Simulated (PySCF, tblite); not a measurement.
**As2FGa2H7, an adsorbate on a surface model (Ga-backed As): infrared bands, NMR shifts, interaction energy and electronic excitations**

Aim: the infrared bands, NMR shifts, interaction energy and electronic excitations of `F[As]([GaH2])[GaH2]` with `[AsH3]`.

Computed with tblite 0.8.0 and PySCF 2.14.0; each step states its level. No surroundings beyond the atoms listed, unless a continuum is named. Atoms count from 0, parts from 1.

## Step 1: Starting point

12 atoms, charge 0, multiplicity 1; geometry: rigid parts in contact. Parts: 1 = atoms 0–7, `F[As]([GaH2])[GaH2]`, charge 0; 2 = atoms 8–11, `[AsH3]`, charge 0.

## Step 2: Bringing the parts together with GFN1-xTB

Job settings and geometry (Å):

```
{"job": {"kind": "dock", "xc": "GFN1-xTB", "basis": "xTB"}, "charge": 0, "multiplicity": 1, "parts": [{"atoms": "0-7", "charge": 0, "multiplicity": 1}, {"atoms": "8-11", "charge": 0, "multiplicity": 1}]}
Ga     0.647652     0.901203     1.468476
As    -1.163269     0.694628    -0.074071
Ga    -0.534952    -1.356471    -1.122497
F     -0.524567     1.842692    -1.369574
H      0.613783     0.162424     2.857106
H      1.815595     1.932240     1.289406
H      0.047326    -1.436224    -2.576814
H     -0.901568    -2.740491    -0.472032
As    -2.122308     2.813468     1.902750
H     -3.064437     2.350591     0.847261
H     -2.076627     4.169042     1.289014
H     -3.264571     3.225135     2.763187
```

Level: GFN1-xTB search for minima from random contacts, gas phase.

Command:

```
OMP_NUM_THREADS=1 python cluster_run.py task.json out
```

One launch serves the whole session: the jobs run in the order shown.

The log of the run:

```text
step      E/eV     max force
  0    -444.06891    1.123
  1    -444.09278    0.873
  2    -444.13867    0.797
  3    -444.15324    0.767
  4    -444.21963    0.550
  5    -444.23370    0.563
  6    -444.25911    0.427
  7    -444.27814    0.389
  8    -444.29331    0.304
  9    -444.30549    0.372
 10    -444.31738    0.409
 11    -444.33180    0.418
 12    -444.35019    0.352
 13    -444.36574    0.302
 14    -444.37423    0.206
 15    -444.38069    0.198
 16    -444.38790    0.292
 17    -444.39746    0.333
 18    -444.41274    0.344
 19    -444.43334    0.497
 20    -444.45679    0.567
 21    -444.48457    0.545
 22    -444.52365    0.635
 23    -444.56720    0.658
 24    -444.61061    0.475
 25    -444.64413    0.427
 26    -444.65953    0.358
 27    -444.67335    0.401
 28    -444.68636    0.347
 29    -444.69818    0.245
 30    -444.70561    0.093
 31    -444.70679    0.090
 32    -444.70793    0.081
 33    -444.70936    0.097
 34    -444.71120    0.114
 35    -444.71284    0.107
 36    -444.71393    0.070
 37    -444.71465    0.064
 38    -444.71541    0.080
 39    -444.71653    0.110
 40    -444.71835    0.126
 41    -444.72110    0.124
 42    -444.72441    0.168
 43    -444.72757    0.169
 44    -444.73013    0.126
 45    -444.73239    0.142
 46    -444.73556    0.168
 47    -444.74011    0.168
 48    -444.74516    0.209
 49    -444.74874    0.197
 50    -444.75094    0.132
 51    -444.75237    0.123
 52    -444.75328    0.162
 53    -444.75464    0.170
 54    -444.75599    0.108
 55    -444.75788    0.083
 56    -444.75854    0.095
 57    -444.75978    0.082
 58    -444.76048    0.062
 59    -444.76120    0.053
 60    -444.76177    0.074
 61    -444.76229    0.088
 62    -444.76272    0.081
 63    -444.76315    0.066
 64    -444.76358    0.055
 65    -444.76395    0.047
 66    -444.76419    0.029
 67    -444.76433    0.030
 68    -444.76446    0.031
 69    -444.76465    0.040
 70    -444.76491    0.045
 71    -444.76521    0.049
 72    -444.76548    0.057
 73    -444.76572    0.052
 74    -444.76596    0.043
 75    -444.76613    0.039
 76    -444.76636    0.038
 77    -444.76664    0.049
 78    -444.76699    0.063
 79    -444.76739    0.061
 80    -444.76776    0.049
 81    -444.76806    0.035
 82    -444.76826    0.028
 83    -444.76839    0.029
 84    -444.76852    0.037
 85    -444.76866    0.036
 86    -444.76879    0.028
 87    -444.76891    0.033
 88    -444.76905    0.032
 89    -444.76927    0.045
 90    -444.76960    0.061
 91    -444.77001    0.058
 92    -444.77042    0.049
 93    -444.77084    0.056
 94    -444.77135    0.060
 95    -444.77212    0.095
 96    -444.77323    0.115
 97    -444.77435    0.081
 98    -444.77482    0.080
 99    -444.77488    0.104
100    -444.77539    0.026
101    -444.77547    0.023
102    -444.77567    0.034
103    -444.77584    0.034
104    -444.77601    0.036
105    -444.77614    0.027
106    -444.77629    0.032
107    -444.77647    0.037
108    -444.77672    0.051
109    -444.77706    0.061
110    -444.77747    0.054
111    -444.77785    0.052
112    -444.77779    0.052
113    -444.77824    0.045
114    -444.77836    0.043
115    -444.77872    0.035
116    -444.77887    0.032
117    -444.77903    0.031
118    -444.77914    0.029
119    -444.77924    0.023
120    -444.77933    0.024
121    -444.77942    0.028
122    -444.77950    0.023
123    -444.77955    0.017
124    -444.77958    0.015

distinct minima (kcal/mol above the one taken): 0.00 5.59 7.40 10.09
by PBE0-D3(BJ)/def2-SVP single points: 0.00 9.09 9.14 11.88
binding energy -17.479 kcal/mol
```

Along the way:

```
step  energy from step 0 (eV)  largest force (eV/Å)
   0                   0.0000                1.1228
   5                  -0.1648                0.5626
  10                  -0.2485                0.4090
  15                  -0.3118                0.1977
  20                  -0.3879                0.5676
  25                  -0.5752                0.4265
  30                  -0.6367                0.0937
  35                  -0.6439                0.1063
  40                  -0.6494                0.1262
  45                  -0.6635                0.1420
  50                  -0.6820                0.1323
  55                  -0.6890                0.0828
  60                  -0.6929                0.0745
  65                  -0.6950                0.0478
  70                  -0.6960                0.0450
  75                  -0.6972                0.0387
  80                  -0.6988                0.0484
  85                  -0.6997                0.0363
  90                  -0.7007                0.0618
  95                  -0.7032                0.0946
 100                  -0.7065                0.0262
 105                  -0.7072                0.0278
 110                  -0.7086                0.0543
 115                  -0.7098                0.0350
 120                  -0.7104                0.0234
 124                  -0.7107                0.0148
```

Close pairs (by a distance rule), those that changed most:

```
   bond  before (Å)  after (Å)  change (Å)
Ga0–As8       3.394      2.629      -0.765
Ga0–As1       2.388      2.418      +0.030
As8–H10       1.489      1.468      -0.020
 As8–H9       1.489      1.470      -0.018
As1–Ga2       2.388      2.375      -0.012
As8–H11       1.488      1.477      -0.011
 As1–F3       1.845      1.855      +0.010
 Ga0–H4       1.573      1.569      -0.004
```

Contacts between the parts in the structure taken on (a selection, picked against the atoms' radii; other short pairs can be missing):

```
    atoms  distance (Å)  kind (by distance and angle)  angle (°)
Ga0···As8          2.63              bonding distance          –
```

Minima and a leading contact of each: 0.00 kcal/mol, Ga0···As8 2.63 Å (bond); 5.59 kcal/mol, As1···As8 2.90 Å (pnictogen bond); 7.40 kcal/mol, Ga2···H10 1.90 Å (coordination); 10.09 kcal/mol, As8···As1 3.03 Å (pnictogen bond).

## Step 3: Infrared spectrum: GFN1-xTB

Job settings and geometry (Å):

```
{"job": {"kind": "ir", "xc": "GFN1-xTB", "basis": "xTB"}, "charge": 0, "multiplicity": 1, "parts": [{"atoms": "0-7", "charge": 0, "multiplicity": 1}, {"atoms": "8-11", "charge": 0, "multiplicity": 1}]}
Ga    -0.128011     0.985950     1.552053
As    -1.347515     0.376725    -0.444579
Ga    -0.177407    -1.473160    -1.366777
F     -0.645375     1.717978    -1.517108
H     -0.396024     0.207856     2.887986
H      1.187245     1.834202     1.524114
H      0.712300    -1.418407    -2.660200
H     -0.489676    -2.928911    -0.851124
As    -1.830520     2.946539     1.965004
H     -3.220194     2.478007     2.071027
H     -2.123244     3.744960     0.768105
H     -2.069520     4.086498     2.873711
```

With the program's defaults for keys left out, this is: GFN1-xTB harmonic vibrations, gas phase.

The log of the run:

```text
mode    cm-1     km/mol
  1       8.8      1.42
  2      36.4      1.57
  3      54.3      2.75
  4      98.0     11.03
  5     113.6      1.83
  6     118.6      4.28
  7     141.5     22.82
  8     176.4      0.54
  9     195.8      1.58
 10     220.2     17.44
 11     241.9      3.14
 12     279.9     20.88
 13     367.8      8.80
 14     375.7    193.79
 15     432.7    224.82
 16     451.1    207.03
 17     517.7      2.68
 18     572.2    682.48
 19     734.3    977.80
 20     757.1    631.32
 21     993.3    255.18
 22    1044.5     59.90
 23    1047.7     81.63
 24    1788.7    905.01
 25    1810.6    743.23
 26    1816.3    795.63
 27    1823.5    652.17
 28    2102.5    840.78
 29    2165.2    510.28
 30    2186.4    534.03
```

The strongest bands and the atoms that carry them:

```
cm⁻¹  km/mol             atoms
 572   682.5  H5 53 %, H4 42 %
 734   977.8  H4 43 %, H5 40 %
1789   905.0  H7 74 %, H6 21 %
1811   743.2  H6 74 %, H7 22 %
1816   795.6           H4 93 %
2102   840.8          H11 89 %
```

Strongest bands of the parts alone (cm⁻¹, km/mol): part 1: 741 (1252), 1793 (863), 1822 (1193); part 2: 2073 (258), 2108 (747), 2110 (747). Tight-binding stretches of bonds to Ge, As and heavier atoms can be hundreds of cm⁻¹ off.

On forming the cluster at 298.15 K and 1 atm (harmonic, kcal/mol): zero-point energy +1.62, all enthalpy terms beyond the electronic energy +1.69, −TΔS +9.67.

## Step 4: Relaxing the molecule at PBE0-D3(BJ)/def2-SVP

Job settings and geometry (Å):

```
{"job": {"xc": "PBE0", "basis": "def2-SVP", "d3": "d3bj", "grid": 2, "kind": "geom", "shake": 0.01}, "charge": 0, "multiplicity": 1, "parts": [{"atoms": "0-7", "charge": 0, "multiplicity": 1}, {"atoms": "8-11", "charge": 0, "multiplicity": 1}]}
Ga    -0.107602     0.960393     1.556234
As    -1.353193     0.372198    -0.446735
Ga    -0.197607    -1.475479    -1.375430
F     -0.612145     1.720236    -1.520634
H     -0.398837     0.201175     2.877434
H      1.183337     1.839021     1.521729
H      0.721877    -1.420405    -2.659957
H     -0.474218    -2.923460    -0.856177
As    -1.832349     2.951944     1.984355
H     -3.222890     2.475571     2.081050
H     -2.132109     3.742043     0.776930
H     -2.063717     4.087413     2.880412
```

The log of the run:

```text
step   0  E = -8423.24108860  max force = 0.024155
step   1  E = -8423.24969015  max force = 0.006097
step   2  E = -8423.25154553  max force = 0.005826
step   3  E = -8423.25294277  max force = 0.002791
step   4  E = -8423.25337521  max force = 0.001837
step   5  E = -8423.25380985  max force = 0.001709
step   6  E = -8423.25411679  max force = 0.002413
step   7  E = -8423.25447860  max force = 0.004073
step   8  E = -8423.25474076  max force = 0.001813
step   9  E = -8423.25511613  max force = 0.001240
step  10  E = -8423.25597327  max force = 0.004096
step  11  E = -8423.25648852  max force = 0.001963
step  12  E = -8423.25776568  max force = 0.005500
step  13  E = -8423.25858881  max force = 0.009482
step  14  E = -8423.26077158  max force = 0.011279
step  15  E = -8423.26035393  max force = 0.009323
step  16  E = -8423.26300363  max force = 0.004469
step  17  E = -8423.26305816  max force = 0.004550
step  18  E = -8423.26343231  max force = 0.002235
step  19  E = -8423.26357820  max force = 0.001503
step  20  E = -8423.26379100  max force = 0.001084
step  21  E = -8423.26386350  max force = 0.001029
step  22  E = -8423.26389089  max force = 0.000395
step  23  E = -8423.26391160  max force = 0.000232
step  24  E = -8423.26392104  max force = 0.000451
step  25  E = -8423.26392763  max force = 0.000307
optimisation converged
```

Run time: 13 min. Hardware: 1 thread of Intel Xeon Platinum 8488C, shared host; peak memory 0.86 GiB.

Step by step: (the energy doesn't fall at every step)

```
step  energy from step 0 (eV)  largest force component (eV/Å)
   0                   0.0000                          1.2421
   1                  -0.2341                          0.3135
   2                  -0.2845                          0.2996
   3                  -0.3226                          0.1435
   4                  -0.3343                          0.0945
   5                  -0.3462                          0.0879
   6                  -0.3545                          0.1241
   7                  -0.3644                          0.2094
   8                  -0.3715                          0.0932
   9                  -0.3817                          0.0638
  10                  -0.4050                          0.2106
  11                  -0.4191                          0.1009
  12                  -0.4538                          0.2828
  13                  -0.4762                          0.4876
  14                  -0.5356                          0.5800
  15                  -0.5242                          0.4794
  16                  -0.5963                          0.2298
  17                  -0.5978                          0.2340
  18                  -0.6080                          0.1149
  19                  -0.6120                          0.0773
  20                  -0.6178                          0.0557
  21                  -0.6197                          0.0529
  22                  -0.6205                          0.0203
  23                  -0.6210                          0.0119
  24                  -0.6213                          0.0232
  25                  -0.6215                          0.0158
```

Close pairs (by a distance rule), those that changed most:

```
   bond  before (Å)  after (Å)  change (Å)
 Ga2–H5       4.614      1.962      -2.652
Ga0–Ga2       3.813      2.731      -1.082
Ga0–As8       2.669      2.544      -0.125
 Ga0–H5       1.562      1.685      +0.123
As1–Ga2       2.369      2.479      +0.110
As8–H11       1.465      1.514      +0.049
 As1–F3       1.876      1.838      -0.038
Ga0–As1       2.431      2.463      +0.032
```

The end geometry stands in the next job.

```
                         at the end point                value
  point group (found at 0.08 Å tolerance)                   C1
rotational constants (GHz, main isotopes)  1.132, 0.583, 0.532
                        dipole moment (D)                 4.05
```

Contacts at the end point (a selection, picked against the atoms' radii; other short pairs can be missing):

```
    atoms  distance (Å)  kind (by distance and angle)  angle (°)
Ga0···As8          2.54              bonding distance          –
```

Against the parts relaxed at this level the binding energy is -20.72 kcal/mol, without counterpoise. 

(Part 1 of 4 ends here.)
